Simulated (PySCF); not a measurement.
**triplet SiH3I at 6 levels**

Wanted: a comparison of 6 runs (U-wB97M-V/def2-TZVP, U-wB97X/def2-TZVP, UB2PLYP/def2-TZVP, UCAM-B3LYP/def2-TZVP, UTPSS/def2-TZVP, USCS-MP2/def2-TZVP) of triplet SiH3I. The job is set up through a Python script.

Program for the calculation: PySCF 2.14.0.

6 further runs of the same task are left out: 1 that didn't finish, 5 set aside as unsound or not needed. Runs told in other sessions of the task aren't counted.

## 1. The structure to begin with

SiH3I: 5 atoms, total charge 0, spin state triplet. As SMILES of the parent species, `[SiH3]I`. Geometry: relaxed at PBE0-D4/def2-TZVP. That shape belongs to the parent species and isn't relaxed for this state.

Bond lengths: Si1–I2 2.439 Å, Si1–H3 1.481 Å, Si1–H4 1.481 Å, Si1–H5 1.481 Å. Angles: I2–Si1–H3 108.5°, I2–Si1–H4 108.5°, I2–Si1–H5 108.4°, H3–Si1–H4 110.5°, H3–Si1–H5 110.5°, H4–Si1–H5 110.5°.

## 2. A single-point energy at U-wB97M-V/def2-TZVP (core potential) (run 1)

File calc.py:

```python
from pyscf import gto, dft

mol = gto.Mole()
mol.atom = '''
Si  -0.165600   0.069300  -0.077300
I    1.907700  -0.923300   0.737800
H   -1.144400   0.089000   1.033900
H   -0.671300  -0.755700  -1.198400
H    0.123500   1.447000  -0.537300
'''
mol.basis = 'def2-tzvp'
mol.verbose = 4
mol.spin = 2
mol.charge = 0
mol.ecp = {'I': 'def2-svp'}
mol.max_memory = 1860
mol.build()

myscf = dft.UKS(mol, xc='wb97m-v')
myscf.nlcgrids.level = 1
myscf.conv_tol = 1e-10
myscf.grids.level = 5
myscf.kernel()
if not myscf.converged:
    myscf = myscf.newton().run(myscf.mo_coeff, myscf.mo_occ)

energy = myscf.e_tot
print('E(%s) = %.9f' % ('WB97M-V', energy))
```

Started as:

```
$ OMP_NUM_THREADS=1 python calc.py
```

What it wrote:

```text
PySCF version 2.14.0

[... 65 lines left out ...]
WARN: HOMO -0.472359715830024 >= LUMO -0.660942653383857
[... 15 lines left out ...]
WARN: HOMO -0.119248516295192 >= LUMO -0.263220388820055
[... 11 lines left out ...]
WARN: HOMO -0.159777430641626 >= LUMO -0.181764882164458
[... 68 lines left out ...]
converged SCF energy = -588.790460209962  <S^2> = 2.0043168  2S+1 = 3.0028765
E(WB97M-V) = -588.790460210
```

Run time: 2.5 min. Hardware: 1 thread of Arm Neoverse V2, shared host; peak memory 0.61 GiB.

## 3. The energy at U-wB97X/def2-TZVP (core potential) (run 2)

File job.py:

```python
from pyscf import gto, dft

mol = gto.M(
    atom=[
    ('Si', (-0.165600, 0.069300, -0.077300)),
    ('I', (1.907700, -0.923300, 0.737800)),
    ('H', (-1.144400, 0.089000, 1.033900)),
    ('H', (-0.671300, -0.755700, -1.198400)),
    ('H', (0.123500, 1.447000, -0.537300)),
],
    charge=0,
    spin=2,
    basis='def2-tzvp',
    max_memory=1860,
    verbose=3,
    ecp={'I': 'def2-svp'},
)

calc0 = dft.UKS(mol, xc='wb97x')
calc0.grids.level = 5
calc0.conv_tol = 1e-10
calc0.kernel()
if not calc0.converged:
    calc0 = calc0.newton().run(calc0.mo_coeff, calc0.mo_occ)

e_tot = calc0.e_tot
print('Final energy', e_tot)
```

Started as:

```
$ OMP_NUM_THREADS=1 python job.py
```

What it wrote:

```text
WARN: HOMO -0.478469528126467 >= LUMO -0.671288357117557

WARN: HOMO -0.100875329276207 >= LUMO -0.132571440853951

WARN: HOMO -0.114031604094972 >= LUMO -0.258089134698269

WARN: HOMO -0.149040904508311 >= LUMO -0.19012988521186

WARN: HOMO -0.163196223559837 >= LUMO -0.1851936890058

WARN: HOMO -0.16725142045928 >= LUMO -0.16771216853445

converged SCF energy = -588.881649973873  <S^2> = 2.0058817  2S+1 = 3.0039186
Final energy -588.8816499738734
```

Wall time 63 s (1 thread of Arm Neoverse V2, shared host); peak memory 0.55 GiB.

Runs 3 to 5 aren't shown in full; the table further down has their settings and results.

## 4. A single-point energy at USCS-MP2/def2-TZVP (core potential) (run 6)

File input.xyz:

```xyz
5
H3ISi
Si    -0.165600     0.069300    -0.077300
I      1.907700    -0.923300     0.737800
H     -1.144400     0.089000     1.033900
H     -0.671300    -0.755700    -1.198400
H      0.123500     1.447000    -0.537300
```

File run.py:

```python
from pyscf import gto, scf, mp

mol = gto.M(
    atom='input.xyz',
    basis='def2-tzvp',
    max_memory=1860,
    spin=2,
    ecp={'I': 'def2-svp'},
    verbose=3,
    charge=0,
)

mf = scf.UHF(mol)
mf.conv_tol = 1e-10
mf.kernel()
if not mf.converged:
    mf = mf.newton().run(mf.mo_coeff, mf.mo_occ)

pt = mp.MP2(mf, frozen=9).run()
e_final = mf.e_tot + 1.2 * pt.e_corr_os + pt.e_corr_ss / 3
print(f'total energy: {e_final:.8f} hartree')
```

Started as:

```
$ OMP_NUM_THREADS=1 python run.py
```

What it wrote:

```text
WARN: HOMO -0.414748288940615 >= LUMO -0.663830776871779

WARN: HOMO -0.00533054252488581 >= LUMO -0.0115848712337158

WARN: HOMO -0.0723182413970562 >= LUMO -0.214285731900693

WARN: HOMO -0.131810360968061 >= LUMO -0.212657904469268

WARN: HOMO -0.150270688412235 >= LUMO -0.15638229016686

converged SCF energy = -587.187014171284  <S^2> = 2.0179015  2S+1 = 3.0119107
E(UMP2) = -587.791648361383  E_corr = -0.6046341900988
E(SCS-UMP2) = -587.739981665971  E_corr = -0.552967494686507
total energy: -587.73998167 hartree
```

Run time: 6.3 s. Hardware: 1 thread of Arm Neoverse V2, shared host; peak memory 0.29 GiB.

## 5. Overview of the runs

```tsv
run	level	nlc grid	frozen core orbitals	energy (Eh)	dipole moment (D) of the reference	HOMO energy (eV)	⟨S²⟩	wall time
1	U-wB97M-V/def2-TZVP (core potential)	1	–	-588.790460	1.96	-4.44	2.004	2.5 min
2	U-wB97X/def2-TZVP (core potential)	–	–	-588.881650	1.80	-4.56	2.006	63 s
3	UB2PLYP/def2-TZVP (core potential)	–	9	-588.545008	1.74	-3.31	2.007	47 s
4	UCAM-B3LYP/def2-TZVP (core potential)	–	–	-588.849420	1.72	-3.76	2.005	59 s
5	UTPSS/def2-TZVP (core potential)	–	–	-588.768288	1.24	-2.05	2.004	3.1 min
6	USCS-MP2/def2-TZVP (core potential)	–	9	-587.739982	1.71	-4.41	2.018	6.3 s
```

## 6. Results

| quantity | value |
| --- | --- |
| run 6: total energy | -587.73998 Eh |
| run 6: dipole moment (Hartree–Fock density) | 1.71 D |
| run 6: HOMO energy (Hartree–Fock orbitals) (highest over α and β) | -4.41 eV |
| run 6: LUMO energy (Hartree–Fock orbitals) (lowest over α and β) | -2.25 eV |
| run 6: correlation energy (9 core orbitals frozen) | -553.0 mEh |
| run 6: ⟨S²⟩ of the reference determinant | 2.018 |

**Reading.** Over runs 1, 2, 3, 4, 5 the dipole moment (its size) runs from 1.24 D (UTPSS/def2-TZVP) to 1.96 D (U-wB97M-V/def2-TZVP). Totals of different functionals can't be ranked against each other. All runs together took 8.5 min, the longest 3.1 min.
